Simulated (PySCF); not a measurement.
# La(NH2)2: other functionals and bases at one geometry

How far do other levels of theory move the description of La(NH2)2, and what does each cost? The species was built from a template and needn't be a known compound.

Computed with PySCF 2.14.0. Level: several levels, as the steps say, no spin–orbit coupling.

1 further run of the same task is left out (for a known fault of the program).

### Step 1. The system as given

7 atoms, charge 0, spin multiplicity 1.

Bond lengths: La1–N2 2.382 Å, La1–N5 2.382 Å, N2–H3 1.023 Å, N2–H4 1.023 Å, N5–H6 1.023 Å, N5–H7 1.023 Å. Angles: N2–La1–N5 111.5°, La1–N2–H3 124.7°, La1–N2–H4 131.2°, H3–N2–H4 104.1°, La1–N5–H6 131.2°, La1–N5–H7 124.7°, H6–N5–H7 104.1°.

Coordinates:

```csv
atom,x (Å),y (Å),z (Å)
La1,0.0000,0.8812,-0.0800
N2,1.9688,0.0254,0.9511
H3,1.9774,-0.6153,1.7492
H4,2.9585,0.1704,0.7384
N5,-1.9688,0.0254,0.9511
H6,-2.9585,0.1704,0.7384
H7,-1.9774,-0.6153,1.7492
```

Formal oxidation states: La +2. Each metal's 1 4f electrons lie in its core potential, so multiplicities, spins and levels count the valence alone. For divalent La, Ce, Gd or Lu the extra electron is normally 5d or 6s, so this core forces an excited configuration. An earlier session relaxed this geometry at PBE0, La lcecp-0-SVP with ECP47, N def2-SVP, H def2-SVP (singlet, point group Cs).

At PBE0 on the finer grid: E = -137.796013 Eh, frontier levels not given, since the 4f levels lie in the core, Mulliken charge on La1 +0.77 e, largest force component 0.015 eV/Å. 

Levels to run: revPBE; HF; PBE0, TZVP. Hardware: 2 threads of Arm Neoverse V1, shared host.

### Step 2. revPBE

run.py (the lines that set the calculation)

```python
mol = gto.M(atom='''
La     0.00000     0.88124    -0.08002
N      1.96884     0.02543     0.95113
H      1.97742    -0.61529     1.74917
H      2.95852     0.17039     0.73843
N     -1.96884     0.02543     0.95113
H     -2.95852     0.17039     0.73843
H     -1.97742    -0.61529     1.74917''',
    basis={'La': 'lcecp-0-SVP', 'N': 'def2-SVP', 'H': 'def2-SVP'},
    ecp={'La': 'lcecp-0-SVP'},
    charge=0, spin=0)
mf = dft.RKS(mol, xc='PBE_R,PBE')
mf.grids.atom_grid = (75, 302)  # f atoms: unpruned, at least (60, 302)
mf = mf.density_fit()  # fitting sets: La AutoAux, N def2-universal-JKFIT, H def2-universal-JKFIT
mf.conv_tol = 1e-08; mf.max_cycle = 55
mf.kernel(dm0)  # dm0: the density of the relaxed state
```

Run with:

```
$ OMP_NUM_THREADS=2 python run.py
```

What it wrote:

```text
init E= -137.933357682546
cycle= 1 E= -137.933874213979  delta_E= -0.000517  |g|= 0.0735  |ddm|= 0.275
cycle= 2 E= -137.92481150762  delta_E= 0.00906  |g|= 0.202  |ddm|= 0.289
cycle= 3 E= -137.93555766585  delta_E= -0.0107  |g|= 0.0112  |ddm|= 0.184
cycle= 4 E= -137.935615272908  delta_E= -5.76e-05  |g|= 0.00139  |ddm|= 0.022
cycle= 5 E= -137.935615763016  delta_E= -4.9e-07  |g|= 0.000127  |ddm|= 0.00175
cycle= 6 E= -137.935615768542  delta_E= -5.53e-09  |g|= 2.04e-05  |ddm|= 0.000244
Extra cycle  E= -137.935615768409  delta_E= 1.33e-10  |g|= 3.16e-05  |ddm|= 6.23e-05
converged SCF energy = -137.935615768409
```

Run time: 3.8 s. Hardware: 2 threads of Arm Neoverse V1, shared host.

Result: E = -137.935616 Eh, frontier levels not given, since the 4f levels lie in the core, Mulliken charge on La1 +0.64 e, largest force component 0.423 eV/Å. 

### Step 3. HF

Edit run.py (the lines that set the calculation) of step 2 so:

```diff
@@ -11,4 +11,3 @@
     charge=0, spin=0)
-mf = dft.RKS(mol, xc='PBE_R,PBE')
-mf.grids.atom_grid = (75, 302)  # f atoms: unpruned, at least (60, 302)
+mf = scf.RHF(mol)
 mf = mf.density_fit()  # fitting sets: La AutoAux, N def2-universal-JKFIT, H def2-universal-JKFIT
```

Run with:

```
$ OMP_NUM_THREADS=2 python run.py
```

What it wrote:

```text
init E= -136.855313601472
cycle= 1 E= -136.869408126224  delta_E= -0.0141  |g|= 0.0362  |ddm|= 0.395
cycle= 2 E= -136.870002616599  delta_E= -0.000594  |g|= 0.00842  |ddm|= 0.0689
cycle= 3 E= -136.870061447521  delta_E= -5.88e-05  |g|= 0.00242  |ddm|= 0.0226
cycle= 4 E= -136.870066050992  delta_E= -4.6e-06  |g|= 0.000971  |ddm|= 0.00513
cycle= 5 E= -136.870066677873  delta_E= -6.27e-07  |g|= 0.000463  |ddm|= 0.00164
cycle= 6 E= -136.870066812044  delta_E= -1.34e-07  |g|= 8.38e-05  |ddm|= 0.000955
cycle= 7 E= -136.870066819018  delta_E= -6.97e-09  |g|= 1.87e-05  |ddm|= 0.000249
Extra cycle  E= -136.870066819311  delta_E= -2.93e-10  |g|= 8.97e-06  |ddm|= 4.22e-05
converged SCF energy = -136.870066819311
```

Wall time 1.6 s (2 threads of Arm Neoverse V1, shared host).

Read off: E = -136.870067 Eh, frontier levels not given, since the 4f levels lie in the core, Mulliken charge on La1 +1.08 e, largest force component 0.993 eV/Å. 

### Step 4. PBE0, TZVP

Basis: La lcecp-0-TZVP with ECP47, N def2-TZVP, H def2-TZVP. 

run.py (the lines that set the calculation)

```python
mol = gto.M(atom='''
La     0.00000     0.88124    -0.08002
N      1.96884     0.02543     0.95113
H      1.97742    -0.61529     1.74917
H      2.95852     0.17039     0.73843
N     -1.96884     0.02543     0.95113
H     -2.95852     0.17039     0.73843
H     -1.97742    -0.61529     1.74917''',
    basis={'La': 'lcecp-0-TZVP', 'N': 'def2-TZVP', 'H': 'def2-TZVP'},
    ecp={'La': 'lcecp-0-TZVP'},
    charge=0, spin=0)
mf = dft.RKS(mol, xc='PBE0')
mf.grids.atom_grid = (75, 302)  # f atoms: unpruned, at least (60, 302)
mf = mf.density_fit()  # fitting sets: La AutoAux, N def2-universal-JKFIT, H def2-universal-JKFIT
mf.conv_tol = 1e-08; mf.max_cycle = 55
mf.kernel(dm0)  # dm0: free metal ions and neutral atoms
```

Run with:

```
$ OMP_NUM_THREADS=2 python run.py
```

What it wrote:

```text
init E= -144.090235080998
cycle= 1 E= -134.454123703648  delta_E= 9.64  |g|= 3.22  |ddm|= 3.87
cycle= 2 E= -124.492668337134  delta_E= 9.96  |g|= 6.04  |ddm|= 7.28
cycle= 3 E= -137.457741819529  delta_E=  -13  |g|=  1.4  |ddm|= 5.81
cycle= 4 E= -137.859671916807  delta_E= -0.402  |g|= 0.446  |ddm|= 1.67
cycle= 5 E= -137.931320764059  delta_E= -0.0716  |g|= 0.126  |ddm|= 0.841
cycle= 6 E= -137.93580644186  delta_E= -0.00449  |g|= 0.0167  |ddm|= 0.158
cycle= 7 E= -137.935864522325  delta_E= -5.81e-05  |g|= 0.00488  |ddm|= 0.0249
cycle= 8 E= -137.935871585219  delta_E= -7.06e-06  |g|= 0.0013  |ddm|= 0.00541
cycle= 9 E= -137.935871979115  delta_E= -3.94e-07  |g|= 0.00041  |ddm|= 0.00126
cycle= 10 E= -137.935872024867  delta_E= -4.58e-08  |g|= 9.19e-05  |ddm|= 0.000358
cycle= 11 E= -137.935872027342  delta_E= -2.48e-09  |g|= 1.11e-05  |ddm|= 9.25e-05
Extra cycle  E= -137.935872027311  delta_E= 3.07e-11  |g|= 1.71e-05  |ddm|= 2.24e-05
converged SCF energy = -137.935872027311
```

It took 9.7 s on 2 threads of Arm Neoverse V1, shared host.

It gives: E = -137.935872 Eh, frontier levels not given, since the 4f levels lie in the core, Mulliken charge on La1 +1.14 e, largest force component 0.304 eV/Å. 

### Step 5. Results

| level | state | charge on La1 (e) | dipole (D) | largest force (eV/Å) | basis functions | time |
| --- | --- | --- | --- | --- | --- | --- |
| PBE0 (relaxed here) | singlet | 0.77 | 5.07 | 0.01 | 79 | 7.9 s |
| revPBE | singlet | 0.64 | 4.70 | 0.42 | 79 | 3.8 s |
| HF | singlet | 1.08 | 6.05 | 0.99 | 79 | 1.6 s |
| PBE0, TZVP | singlet | 1.14 | 5.55 | 0.30 | 133 | 9.7 s |

Times are on 2 threads of Arm Neoverse V1, shared host; the first row also made further properties.

The largest leftover force, 0.99 eV/Å with HF, stands at a geometry relaxed at another level. The Mulliken charge on La spans +0.64 to +1.14 e over the levels. With 4f in the core, its levels are missing from HOMO and gap. Total energies of different levels can't be compared. Spin–orbit coupling is left out throughout.
